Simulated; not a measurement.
# VO: the cost of one run

Program: an electronic-structure code. Level of theory: DFT LDA+U (U_eff = 3 eV on V d), plane waves, PAW. These are calculated values, not measurements.

### 1 Starting point

It takes space group P4_2/mmc (No. 131, tetragonal). Conventional cell: a = 3.518 Å, b = 3.518 Å, c = 4.380 Å, α = 90.00°, β = 90.00°, γ = 90.00°. V (site symmetry mmm) is surrounded by 4 O at 2.07 Å. O (site symmetry -4m2) is surrounded by 4 V at 2.07 Å.

As a file:

```cif
data_structure
_symmetry_space_group_name_H-M 'P4_2/mmc'
_symmetry_Int_Tables_number 131
_cell_length_a 3.5184
_cell_length_b 3.5184
_cell_length_c 4.3805
_cell_angle_alpha 90.000
_cell_angle_beta 90.000
_cell_angle_gamma 90.000
_cell_volume 54.23
loop_
_atom_site_label
_atom_site_type_symbol
_atom_site_symmetry_multiplicity
_atom_site_Wyckoff_symbol
_atom_site_fract_x
_atom_site_fract_y
_atom_site_fract_z
_atom_site_occupancy
V1 V 2 c 0.00000 0.50000 0.00000 1
O1 O 2 e 0.00000 0.00000 0.25000 1
```

Magnetic order typed: ferromagnetic.

### 2 From atoms, symmetry kept, no search

Input file input.yaml:

```yaml
crystal:
  lattice:
    - [3.51844678, 0.0, 0.0]
    - [0.0, 3.51844678, 0.0]
    - [0.0, 0.0, 4.38047448]
  atoms:
    - { symbol: V, position: [0.0, 0.5, 0.0], spin: 3.0 }
    - { symbol: V, position: [0.5, 0.0, 0.5], spin: 3.0 }
    - { symbol: O, position: [0.0, 0.0, 0.25] }
    - { symbol: O, position: [0.0, 0.0, 0.75] }
basis:
  ecutwfc: 420
  ecutrho_ratio: 4
kpoints:
  mp_grid: { grid: [5, 5, 4] }
hamiltonian:
  xc: lda
  hubbard:
    sites: [{ site: 0, l: d, u_eff: 3.0 }, { site: 1, l: d, u_eff: 3.0 }]
scf:
  occupations: { method: gaussian, width: 0.05 }
  lower_state_search: "off"
  max_iter: 150
output:
  forces: true
  stress: true
  eigenvalues: true
  populations: true
  hubbard: { sites: [{ site: 0, l: d }, { site: 1, l: d }] }
magnetization:
  spin_polarized: true
```

Launch:

```bash
$ dft run input.yaml --threads 2 --pin off --max-ram 3072MiB --backend cpu --events-out ev --progress --plain --runs-dir out
```

Q: Estimate wall time and peak memory on 2 threads of Arm Neoverse N1, shared host.

About 5.1 s, with a peak of 0.35 GiB.
